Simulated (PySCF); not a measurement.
# C₄H₅ClGe: core binding energies at several levels of theory, part 3 of 4

PySCF 2.14.0. Atoms count from 0. The steps go on from the part before.

## Step 7: Core holes by ΔSCF: HF, X2C

The job: settings as JSON, then the geometry in Å.

```
{"job": {"kind": "xps", "xc": "HF"}, "charge": 0, "multiplicity": 1}
Cl    -5.073064    -3.768312    -2.083103
C     -3.565781    -3.079061    -1.632218
C     -2.455794    -3.792378    -1.357161
C     -1.254805    -3.019147    -0.988663
C     -1.330151    -1.672430    -0.948907
Ge    -3.143297    -1.176899    -1.429375
H     -2.425960    -4.885266    -1.399085
H     -0.333118    -3.564650    -0.756458
H     -0.481405    -1.039961    -0.683778
H     -3.957259    -0.501337    -0.315552
H     -3.288795    -0.392236    -2.741849
```

Level: delta-SCF UKS HF, pcX-2 on the ionised atom, pcseg-1 elsewhere, spin-free X2C.

Standard output:

```text
ground state, core basis on atom 0 (Cl), 168 functions
  cycle   1  E = -2707.50461666  |g| = 4.58e-01
  cycle   2  E = -2707.57278363  |g| = 2.47e-01
  cycle   3  E = -2707.58797102  |g| = 7.43e-02
  cycle   4  E = -2707.59031354  |g| = 1.77e-02
  cycle   5  E = -2707.59043353  |g| = 5.78e-03
  cycle   6  E = -2707.59045887  |g| = 2.62e-03
  cycle   7  E = -2707.59046422  |g| = 1.02e-03
  cycle   8  E = -2707.59046515  |g| = 5.03e-04
  cycle   9  E = -2707.59046543  |g| = 2.42e-04
  E(ground) = -2707.59046543 Eh
hole in Cl 1s of atom 0
  cycle   1  E = -2602.37388709  |g| = 5.42e+00
  cycle   2  E = -2603.46419234  |g| = 1.16e+00
  cycle   3  E = -2603.59446612  |g| = 1.33e-01
  cycle   4  E = -2603.59966140  |g| = 3.75e-02
  cycle   5  E = -2603.60038377  |g| = 9.31e-03
  cycle   6  E = -2603.60049476  |g| = 5.13e-03
  cycle   7  E = -2603.60053697  |g| = 2.25e-03
  cycle   8  E = -2603.60055042  |g| = 8.48e-04
  cycle   9  E = -2603.60055266  |g| = 2.86e-04
  E(ion) = -2603.60055266 Eh   <S^2> = 0.7529   hole on atom = 1.000   binding energy = 2829.710 eV
hole in Cl 2p of atom 0
  cycle   1  E = -2699.55609098  |g| = 1.63e+00
  cycle   2  E = -2699.95437696  |g| = 5.75e-01
  cycle   3  E = -2700.01385279  |g| = 5.11e-02
  cycle   4  E = -2700.01548466  |g| = 2.90e-02
  cycle   5  E = -2700.01603309  |g| = 9.87e-03
  cycle   6  E = -2700.01621632  |g| = 5.76e-03
  cycle   7  E = -2700.01627490  |g| = 2.28e-03
  cycle   8  E = -2700.01628851  |g| = 1.02e-03
  cycle   9  E = -2700.01629207  |g| = 7.35e-04
  cycle  10  E = -2700.01629429  |g| = 7.18e-04
  cycle  11  E = -2700.01629498  |g| = 7.26e-04
  cycle  12  E = -2700.01628945  |g| = 6.50e-04
  cycle  13  E = -2700.01628378  |g| = 5.58e-04
  cycle  14  E = -2700.01628176  |g| = 4.71e-04
  E(ion) = -2700.01628176 Eh   <S^2> = 0.7625   hole on atom = 1.001   binding energy = 206.104 eV
  2p3/2 = 205.540 eV   2p1/2 = 207.146 eV
ground state, core basis on atom 1 (C), 157 functions
  cycle   1  E = -2707.41254274  |g| = 3.40e-02
  cycle   2  E = -2707.41275680  |g| = 9.40e-03
  cycle   3  E = -2707.41278020  |g| = 5.16e-03
  cycle   4  E = -2707.41278785  |g| = 9.21e-04
  cycle   5  E = -2707.41278837  |g| = 3.97e-04
  E(ground) = -2707.41278837 Eh
hole in C 1s of atom 1
  cycle   1  E = -2696.11586054  |g| = 1.51e+00
  cycle   2  E = -2696.27138281  |g| = 1.12e+00
  cycle   3  E = -2696.71001945  |g| = 1.60e-01
  cycle   4  E = -2696.72414063  |g| = 4.37e-02
  cycle   5  E = -2696.72619263  |g| = 2.50e-02
  cycle   6  E = -2696.72784340  |g| = 1.80e-02
  cycle   7  E = -2696.72931311  |g| = 1.41e-02
  cycle   8  E = -2696.73040259  |g| = 1.22e-02
  cycle   9  E = -2696.73175336  |g| = 1.10e-02
  cycle  10  E = -2696.73263127  |g| = 1.03e-02
  cycle  11  E = -2696.73376208  |g| = 9.33e-03
  cycle  12  E = -2696.73545257  |g| = 4.99e-03
  cycle  13  E = -2696.73570457  |g| = 1.62e-03
  cycle  14  E = -2696.73570997  |g| = 9.21e-04
  cycle  15  E = -2696.73571355  |g| = 5.27e-04
  cycle  16  E = -2696.73571452  |g| = 2.39e-04
  E(ion) = -2696.73571452 Eh   <S^2> = 1.3170   hole on atom = 1.000   binding energy = 290.538 eV
ground state, core basis on atom 2 (C), 157 functions
  cycle   1  E = -2707.40826567  |g| = 3.11e-02
  cycle   2  E = -2707.40839314  |g| = 1.20e-02
  cycle   3  E = -2707.40842295  |g| = 5.04e-03
  cycle   4  E = -2707.40842972  |g| = 4.71e-04
  E(ground) = -2707.40842972 Eh
hole in C 1s of atom 2
  cycle   1  E = -2696.14529976  |g| = 1.50e+00
  cycle   2  E = -2696.41017742  |g| = 9.43e-01
  cycle   3  E = -2696.71955749  |g| = 1.45e-01
  cycle   4  E = -2696.73045549  |g| = 4.39e-02
  cycle   5  E = -2696.73211079  |g| = 2.40e-02
  cycle   6  E = -2696.73347505  |g| = 1.68e-02
  cycle   7  E = -2696.73473608  |g| = 1.30e-02
  cycle   8  E = -2696.73556065  |g| = 1.14e-02
  cycle   9  E = -2696.73670743  |g| = 1.03e-02
  cycle  10  E = -2696.73742162  |g| = 9.48e-03
  cycle  11  E = -2696.73811424  |g| = 9.27e-03
  cycle  12  E = -2696.73868884  |g| = 9.04e-03
  cycle  13  E = -2696.73967480  |g| = 8.25e-03
  cycle  14  E = -2696.74026720  |g| = 1.34e-02
  cycle  15  E = -2696.74095966  |g| = 3.87e-03
  cycle  16  E = -2696.74112585  |g| = 1.02e-03
  cycle  17  E = -2696.74112242  |g| = 1.38e-03
  cycle  18  E = -2696.74113616  |g| = 1.94e-04
  E(ion) = -2696.74113616 Eh   <S^2> = 1.3079   hole on atom = 1.000   binding energy = 290.272 eV
ground state, core basis on atom 3 (C), 157 functions
  cycle   1  E = -2707.40791246  |g| = 2.86e-02
  cycle   2  E = -2707.40802231  |g| = 5.52e-03
  cycle   3  E = -2707.40803171  |g| = 2.63e-03
  cycle   4  E = -2707.40803370  |g| = 6.11e-04
  cycle   5  E = -2707.40803395  |g| = 2.67e-04
  E(ground) = -2707.40803395 Eh
hole in C 1s of atom 3
  cycle   1  E = -2696.14160494  |g| = 1.50e+00
  cycle   2  E = -2696.41943250  |g| = 9.24e-01
  cycle   3  E = -2696.71102106  |g| = 1.46e-01
  cycle   4  E = -2696.72177617  |g| = 4.81e-02
  cycle   5  E = -2696.72358780  |g| = 2.51e-02
  cycle   6  E = -2696.72534085  |g| = 1.95e-02
  cycle   7  E = -2696.72693232  |g| = 1.73e-02
  cycle   8  E = -2696.72853187  |g| = 1.65e-02
  cycle   9  E = -2696.73045368  |g| = 1.52e-02
  cycle  10  E = -2696.73258846  |g| = 1.39e-02
  cycle  11  E = -2696.73426383  |g| = 1.25e-02
  cycle  12  E = -2696.73614270  |g| = 9.21e-03
  cycle  13  E = -2696.73704655  |g| = 4.13e-03
  cycle  14  E = -2696.73713402  |g| = 1.62e-03
  cycle  15  E = -2696.73713279  |g| = 1.31e-03
  cycle  16  E = -2696.73714047  |g| = 5.09e-04
  cycle  17  E = -2696.73713994  |g| = 4.89e-04
  E(ion) = -2696.73713994 Eh   <S^2> = 1.4162   hole on atom = 1.000   binding energy = 290.370 eV
ground state, core basis on atom 4 (C), 157 functions
  cycle   1  E = -2707.40907172  |g| = 2.87e-02
  cycle   2  E = -2707.40916777  |g| = 7.93e-03
  cycle   3  E = -2707.40917999  |g| = 4.43e-03
  cycle   4  E = -2707.40918482  |g| = 3.90e-04
  E(ground) = -2707.40918482 Eh
hole in C 1s of atom 4
  cycle   1  E = -2696.16538915  |g| = 1.50e+00
  cycle   2  E = -2696.42341994  |g| = 9.78e-01
  cycle   3  E = -2696.75681100  |g| = 1.34e-01
  cycle   4  E = -2696.76675258  |g| = 4.11e-02
  cycle   5  E = -2696.76831548  |g| = 2.33e-02
  cycle   6  E = -2696.76959684  |g| = 1.50e-02
  cycle   7  E = -2696.77036325  |g| = 1.06e-02
  cycle   8  E = -2696.77083290  |g| = 8.80e-03
  cycle   9  E = -2696.77137580  |g| = 7.16e-03
  cycle  10  E = -2696.77181188  |g| = 6.35e-03
  cycle  11  E = -2696.77223294  |g| = 5.87e-03
  cycle  12  E = -2696.77278369  |g| = 4.96e-03
  cycle  13  E = -2696.77337439  |g| = 2.79e-03
  cycle  14  E = -2696.77343108  |g| = 1.07e-03
  cycle  15  E = -2696.77343402  |g| = 4.83e-04
  E(ion) = -2696.77343402 Eh   <S^2> = 1.1158   hole on atom = 1.000   binding energy = 289.414 eV
```

Wall time 54 s (1 thread of Arm Neoverse V2, shared host); peak memory 0.62 GiB.

Binding energies by hole, beside the orbital energy of the ground state; the difference holds orbital relaxation and, for a density functional, its self-interaction error:

```
       hole  stands for                                   environment  ΔSCF (eV; 2p as the shell's mean)  −ε (eV)   ⟨S²⟩
Cl1s on Cl0         Cl0                          chlorine bonded to C                            2829.71   2863.1  0.753
Cl2p on Cl0         Cl0                          chlorine bonded to C                             206.08    218.6  0.763
  C1s on C1          C1  fully substituted alkene carbon bonded to Cl                  290.54 (doubtful)    307.4  1.317
  C1s on C2          C2                                     alkene CH                  290.27 (doubtful)    306.5  1.308
  C1s on C3          C3                                     alkene CH                  290.37 (doubtful)    306.6  1.416
  C1s on C4          C4                                     alkene CH                  289.41 (doubtful)    306.0  1.116
```

Doubtful: the ion did not converge, its hole moved, or its ⟨S²⟩ is well above 0.75.

With the spin-orbit splitting: Cl0 2p3/2 205.54, 2p1/2 207.15 eV. The table gives each 2p level as the mean over the whole 2p shell (two parts 2p3/2, one part 2p1/2), which differs a little from the single hole in the log.

## Step 8: Core holes by ΔSCF: SCAN, X2C

The job, as its differences from that of step 7:

```diff
@@ -1,2 +1,2 @@
-{"job": {"kind": "xps", "xc": "HF"}, "charge": 0, "multiplicity": 1}
+{"job": {"kind": "xps", "basis": "pcX-1"}, "charge": 0, "multiplicity": 1}
 Cl    -5.073064    -3.768312    -2.083103
```

Level: delta-SCF UKS SCAN, pcX-1 on the ionised atom, pcseg-1 elsewhere, spin-free X2C.

Standard output:

```text
ground state, core basis on atom 0 (Cl), 148 functions
  cycle   1  E = -2710.90240072  |g| = 4.25e-01
  cycle   2  E = -2710.82079249  |g| = 6.41e-01
  cycle   3  E = -2710.93920117  |g| = 1.91e-01
  cycle   4  E = -2710.95028335  |g| = 5.63e-02
  cycle   5  E = -2710.95105308  |g| = 2.62e-02
  cycle   6  E = -2710.95122426  |g| = 5.13e-03
  cycle   7  E = -2710.95122815  |g| = 3.82e-03
  cycle   8  E = -2710.95123193  |g| = 1.24e-03
  cycle   9  E = -2710.95123242  |g| = 4.42e-04
  E(ground) = -2711.07954360 Eh
hole in Cl 1s of atom 0
  cycle   1  E = -2605.73860520  |g| = 5.47e+00
  cycle   2  E = -2604.78954082  |g| = 2.48e+00
  cycle   3  E = -2594.46787108  |g| = 3.54e+00
  cycle   4  E = -2606.85092046  |g| = 4.98e-01
  cycle   5  E = -2606.82456009  |g| = 5.74e-01
  cycle   6  E = -2606.98500294  |g| = 6.10e-02
  cycle   7  E = -2606.98577827  |g| = 5.74e-02
  cycle   8  E = -2606.98733166  |g| = 2.59e-02
  cycle   9  E = -2606.98768790  |g| = 6.72e-03
  cycle  10  E = -2606.98771089  |g| = 2.73e-03
  cycle  11  E = -2606.98771539  |g| = 8.75e-04
  cycle  12  E = -2606.98771621  |g| = 7.02e-04
  cycle  13  E = -2606.98771724  |g| = 7.19e-04
  cycle  14  E = -2606.98771539  |g| = 5.93e-04
  cycle  15  E = -2606.98770993  |g| = 4.13e-04
  E(ion) = -2607.12453696 Eh   <S^2> = 0.7526   hole on atom = 1.000   binding energy = 2828.760 eV
hole in Cl 2p of atom 0
  cycle   1  E = -2702.87279019  |g| = 1.70e+00
  cycle   2  E = -2701.41401531  |g| = 1.75e+00
  cycle   3  E = -2701.80933948  |g| = 1.49e+00
  cycle   4  E = -2703.27056968  |g| = 3.32e-01
  cycle   5  E = -2703.28246882  |g| = 3.15e-01
  cycle   6  E = -2703.33566507  |g| = 9.93e-02
  cycle   7  E = -2703.34042182  |g| = 3.86e-02
  cycle   8  E = -2703.34118121  |g| = 1.14e-02
  cycle   9  E = -2703.34124919  |g| = 2.49e-03
  cycle  10  E = -2703.34125056  |g| = 1.31e-03
  cycle  11  E = -2703.34125081  |g| = 5.12e-04
  cycle  12  E = -2703.34125135  |g| = 3.08e-04
  E(ion) = -2703.47831887 Eh   <S^2> = 0.7515   hole on atom = 1.001   binding energy = 206.840 eV
  2p3/2 = 206.226 eV   2p1/2 = 207.869 eV
ground state, core basis on atom 1 (C), 136 functions
  cycle   1  E = -2710.77271738  |g| = 2.77e-02
  cycle   2  E = -2710.77214747  |g| = 5.08e-02
  cycle   3  E = -2710.77281216  |g| = 1.20e-02
  cycle   4  E = -2710.77284339  |g| = 5.08e-03
  cycle   5  E = -2710.77285455  |g| = 1.73e-03
  cycle   6  E = -2710.77285562  |g| = 4.82e-04
  E(ground) = -2710.91490111 Eh
hole in C 1s of atom 1
  cycle   1  E = -2699.46924373  |g| = 1.52e+00
  cycle   2  E = -2697.58706730  |g| = 2.41e+00
  cycle   3  E = -2699.87048417  |g| = 6.06e-01
  cycle   4  E = -2699.90383508  |g| = 5.06e-01
  cycle   5  E = -2700.05784901  |g| = 1.80e-01
  cycle   6  E = -2700.07561401  |g| = 4.18e-02
  cycle   7  E = -2700.07658895  |g| = 2.04e-02
  cycle   8  E = -2700.07695933  |g| = 9.54e-03
  cycle   9  E = -2700.07714879  |g| = 7.75e-03
  cycle  10  E = -2700.07736540  |g| = 8.27e-03
  cycle  11  E = -2700.07755233  |g| = 5.74e-03
  cycle  12  E = -2700.07773534  |g| = 3.56e-03
  cycle  13  E = -2700.07774036  |g| = 1.66e-03
  cycle  14  E = -2700.07775127  |g| = 7.91e-04
  cycle  15  E = -2700.07775270  |g| = 4.82e-04
  E(ion) = -2700.21580910 Eh   <S^2> = 0.8961   hole on atom = 1.000   binding energy = 291.137 eV
ground state, core basis on atom 2 (C), 136 functions
  cycle   1  E = -2710.77291511  |g| = 5.29e-02
  cycle   2  E = -2710.76952093  |g| = 1.22e-01
  cycle   3  E = -2710.77353736  |g| = 1.26e-02
  cycle   4  E = -2710.77357610  |g| = 6.83e-03
  cycle   5  E = -2710.77358642  |g| = 3.27e-03
  cycle   6  E = -2710.77358936  |g| = 6.45e-04
  cycle   7  E = -2710.77358813  |g| = 1.33e-04
  E(ground) = -2710.91547197 Eh
hole in C 1s of atom 2
  cycle   1  E = -2699.50873654  |g| = 1.51e+00
  cycle   2  E = -2698.10660558  |g| = 2.17e+00
  cycle   3  E = -2699.89321142  |g| = 5.83e-01
  cycle   4  E = -2699.96663184  |g| = 4.72e-01
  cycle   5  E = -2700.08174257  |g| = 1.58e-01
  cycle   6  E = -2700.09442885  |g| = 5.33e-02
  cycle   7  E = -2700.09654702  |g| = 1.26e-02
  cycle   8  E = -2700.09676230  |g| = 8.55e-03
  cycle   9  E = -2700.09690640  |g| = 7.31e-03
  cycle  10  E = -2700.09704646  |g| = 6.56e-03
  cycle  11  E = -2700.09719329  |g| = 4.45e-03
  cycle  12  E = -2700.09730994  |g| = 2.85e-03
  cycle  13  E = -2700.09734667  |g| = 1.76e-03
  cycle  14  E = -2700.09736344  |g| = 9.39e-04
  cycle  15  E = -2700.09736610  |g| = 7.60e-04
  cycle  16  E = -2700.09736475  |g| = 5.63e-04
  cycle  17  E = -2700.09736729  |g| = 1.27e-04
  E(ion) = -2700.23789729 Eh   <S^2> = 0.8641   hole on atom = 1.000   binding energy = 290.552 eV
ground state, core basis on atom 3 (C), 136 functions
  cycle   1  E = -2710.77292756  |g| = 4.47e-02
  cycle   2  E = -2710.77179394  |g| = 7.77e-02
  cycle   3  E = -2710.77328084  |g| = 1.85e-02
  cycle   4  E = -2710.77337800  |g| = 6.71e-03
  cycle   5  E = -2710.77339100  |g| = 1.42e-03
  cycle   6  E = -2710.77339138  |g| = 5.32e-04
  cycle   7  E = -2710.77339426  |g| = 1.82e-04
  E(ground) = -2710.91533239 Eh
hole in C 1s of atom 3
  cycle   1  E = -2699.50370249  |g| = 1.51e+00
  cycle   2  E = -2696.77981849  |g| = 2.38e+00
  cycle   3  E = -2699.43830987  |g| = 9.36e-01
  cycle   4  E = -2699.92955122  |g| = 5.31e-01
  cycle   5  E = -2700.03824223  |g| = 2.93e-01
  cycle   6  E = -2700.08239794  |g| = 1.01e-01
  cycle   7  E = -2700.08807442  |g| = 2.27e-02
  cycle   8  E = -2700.08859524  |g| = 1.44e-02
  cycle   9  E = -2700.08887278  |g| = 9.85e-03
  cycle  10  E = -2700.08915882  |g| = 8.83e-03
  cycle  11  E = -2700.08952679  |g| = 6.58e-03
  cycle  12  E = -2700.08964893  |g| = 3.10e-03
  cycle  13  E = -2700.08969349  |g| = 2.16e-03
  cycle  14  E = -2700.08971454  |g| = 1.34e-03
  cycle  15  E = -2700.08971893  |g| = 9.93e-04
  cycle  16  E = -2700.08972087  |g| = 6.71e-04
  cycle  17  E = -2700.08972166  |g| = 1.61e-04
  E(ion) = -2700.23006302 Eh   <S^2> = 0.9206   hole on atom = 1.000   binding energy = 290.761 eV
ground state, core basis on atom 4 (C), 136 functions
  cycle   1  E = -2710.77194405  |g| = 5.88e-02
  cycle   2  E = -2710.76770777  |g| = 1.36e-01
  cycle   3  E = -2710.77274784  |g| = 1.24e-02
  cycle   4  E = -2710.77277933  |g| = 8.02e-03
  cycle   5  E = -2710.77279571  |g| = 3.33e-03
  cycle   6  E = -2710.77279627  |g| = 6.72e-04
  cycle   7  E = -2710.77279921  |g| = 1.91e-04
  E(ground) = -2710.91489600 Eh
hole in C 1s of atom 4
  cycle   1  E = -2699.52036315  |g| = 1.51e+00
  cycle   2  E = -2697.85923352  |g| = 2.19e+00
  cycle   3  E = -2699.88643721  |g| = 5.90e-01
  cycle   4  E = -2699.93994894  |g| = 5.11e-01
  cycle   5  E = -2700.11339706  |g| = 1.42e-01
  cycle   6  E = -2700.12255449  |g| = 5.56e-02
  cycle   7  E = -2700.12418709  |g| = 1.89e-02
  cycle   8  E = -2700.12437296  |g| = 8.78e-03
  cycle   9  E = -2700.12444429  |g| = 4.05e-03
  cycle  10  E = -2700.12448431  |g| = 3.12e-03
  cycle  11  E = -2700.12450492  |g| = 2.00e-03
  cycle  12  E = -2700.12452527  |g| = 1.21e-03
  cycle  13  E = -2700.12453221  |g| = 5.99e-04
  cycle  14  E = -2700.12453518  |g| = 2.16e-04
  E(ion) = -2700.26531279 Eh   <S^2> = 0.8079   hole on atom = 1.000   binding energy = 289.790 eV
```

Wall time 40 s (1 thread of Arm Neoverse V2, shared host); peak memory 0.46 GiB.

Binding energies by hole, beside the orbital energy of the ground state; the difference holds orbital relaxation and, for a density functional, its self-interaction error:

```csv
hole,stands for,environment,ΔSCF (eV; 2p as the shell's mean),−ε (eV),⟨S²⟩
Cl1s on Cl0,Cl0,chlorine bonded to C,2828.76,2764.0,0.753
Cl2p on Cl0,Cl0,chlorine bonded to C,206.77,193.8,0.752
C1s on C1,C1,fully substituted alkene carbon bonded to Cl,291.14 (doubtful),275.2,0.896
C1s on C2,C2,alkene CH,290.55 (doubtful),274.2,0.864
C1s on C3,C3,alkene CH,290.76 (doubtful),274.3,0.921
C1s on C4,C4,alkene CH,289.79,273.8,0.808
```

Doubtful: the ion did not converge, its hole moved, or its ⟨S²⟩ is well above 0.75.

With the spin-orbit splitting: Cl0 2p3/2 206.23, 2p1/2 207.87 eV. The table gives each 2p level as the mean over the whole 2p shell (two parts 2p3/2, one part 2p1/2), which differs a little from the single hole in the log.

[end of part 3 of 4]
